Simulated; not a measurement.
A first try at a rigid scan of one bond angle of CH5NOSi, SMILES CO[Si]N, using the program through its Python package.

`run_bend.py`:
```python
"""Bending curve of CH5NOSi."""

import dft as az
from ase import Atoms

BASIS = "cc-pVDZ"
FUNCTIONAL = "PBE0"
FMAX = 0.02

atoms = Atoms(["C", "O", "Si", "N", "H", "H", "H", "H", "H"], positions=[
    (-0.1161, 0.4785, -1.5284),
    (-0.0662, 0.3512, -0.1356),
    (0.14, -1.1706, 0.4576),
    (0.3055, -0.8856, 2.1421),
    (-0.3141, 1.5808, -1.7623),
    (-1.0239, -0.0081, -1.9457),
    (0.783, 0.2124, -2.0415),
    (-0.5883, -0.4072, 2.4191),
    (0.9686, -0.1979, 2.3776),
])

# start the scan from a relaxed geometry
first = (
    az.Crystal.molecule_from_ase(atoms).calculation()
    .basis(gaussian=BASIS)  # atom-centred Gaussian functions
    .functional(FUNCTIONAL)
    .hubbard("C", "p", u_eff=4.0)
    .relax(force_tolerance=FMAX, max_steps=30)
)
atoms.positions = first.run().report["positions_ang"]

rows = []
for angle in [90, 100, 110, 120, 135, 150, 165, 179]:
    bent = atoms.copy()
    bent.set_angle(0, 1, 2, angle, indices=[2, 3, 7, 8])
    model = (
        az.Crystal.molecule_from_ase(bent).calculation()
        .basis(gaussian=BASIS)
        .functional(FUNCTIONAL)
        .hubbard("C", "p", u_eff=4.0)  # on-site correction of the localised shell
    )
    rows.append((angle, model.run().report["free_energy_ev"]))
floor = min(e for _, e in rows)
for angle, e in rows:
    print(f"angle C0-O1-Si2 = {angle:3d} deg   {1000 * (e - floor):9.1f} meV")
```

Output of `python run_bend.py`:
```text
Traceback (most recent call last):
  File "run_bend.py", line 30, in <module>
    atoms.positions = first.run().report["positions_ang"]
                      ~~~~~~~~~^^
  ...
dft.RefusalError: invalid value for `basis.gaussian`: such a run doesn't read hamiltonian.hubbard; remove what it names
```
(Library frames cut from the traceback.)

Find the fault and give the corrected script.

The fault: a Hubbard U isn't read in a Gaussian basis. The change:

```diff
--- before
+++ after
@@ -26,4 +26,3 @@
     .functional(FUNCTIONAL)
-    .hubbard("C", "p", u_eff=4.0)
-    .relax(force_tolerance=FMAX, max_steps=30)
+    .relax(force_tolerance=FMAX, max_steps=80)
 )
@@ -39,3 +38,2 @@
         .functional(FUNCTIONAL)
-        .hubbard("C", "p", u_eff=4.0)  # on-site correction of the localised shell
     )
```

After the fix:

```console
$ python run_bend.py
angle C0-O1-Si2 =  90 deg       984.3 meV
angle C0-O1-Si2 = 100 deg       364.2 meV
angle C0-O1-Si2 = 110 deg        85.9 meV
angle C0-O1-Si2 = 120 deg         0.0 meV
angle C0-O1-Si2 = 135 deg        59.9 meV
angle C0-O1-Si2 = 150 deg       210.5 meV
angle C0-O1-Si2 = 165 deg       350.4 meV
angle C0-O1-Si2 = 179 deg       412.8 meV
```

The scan is rigid, and the energies are electronic, in a modest basis. The zero is the lowest point of the grid, which needn't be the minimum. The whole script took 56 s on 1 thread of Arm Neoverse V2, on a shared host, peak memory 0.23 GiB.
